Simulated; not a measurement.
# CmTe2: the cost of one run

Computed with an electronic-structure code (DFT PBE+U (U_eff = 4 eV on Cm 5f), scalar-relativistic, plane waves, PAW, unless a step's input says otherwise).

2 further runs of the same task are left out: 2 that didn't finish.

## Step 1: The starting structure

The structure is cubic, space group Fm-3m (No. 225). Conventional cell: a = 7.988 Å, b = 7.988 Å, c = 7.988 Å, α = 90.00°, β = 90.00°, γ = 90.00°. Cm (site symmetry m-3m) is surrounded by 8 Te at 3.46 Å. Te (site symmetry -43m) has 4 Cm at 3.46 Å as nearest neighbours.

Structure file:

```
Cm Te
1.0
     0.00000    3.99414    3.99414
     3.99414    0.00000    3.99414
     3.99414    3.99414    0.00000
Cm Te
1 2
Direct
  0.00000 0.00000 0.00000
  0.25000 0.25000 0.25000
  0.75000 0.75000 0.75000
```

Starting moments: Cm 6.00 μB.

## Step 2: Seeding the open shells on a coarse mesh

File input.yaml:

```yaml
crystal:
  lattice:
    - [0.0, 3.9941394176, 3.9941394176]
    - [3.9941394176, 0.0, 3.9941394176]
    - [3.9941394176, 3.9941394176, 0.0]
  atoms:
    - { symbol: Cm, position: [0.0, 0.0, 0.0], spin: 6.0 }
    - { symbol: Te, position: [0.25, 0.25, 0.25] }
    - { symbol: Te, position: [0.75, 0.75, 0.75] }
basis:
  ecutwfc: 420
  ecutrho_ratio: 4
kpoints:
  mp_grid: { grid: [3, 3, 3] }
hamiltonian:
  xc: pbe
  hubbard: { sites: [{ species: Cm, l: f, u_eff: 4.0 }] }
scf:
  occupations: { method: gaussian, width: 0.05 }
output:
  forces: true
  stress: true
  eigenvalues: true
  populations: true
  hubbard: { sites: [{ species: Cm, l: f }] }
magnetization:
  spin_polarized: true
```

On the command line:

```console
$ dft run input.yaml --threads 2 --pin off --max-ram 3072MiB --backend cpu --events-out ev --progress --plain --runs-dir out
```

What time and memory should one allow on 2 threads of Arm Neoverse V1, shared host?

About 3.7 s, with a peak of 0.44 GiB.
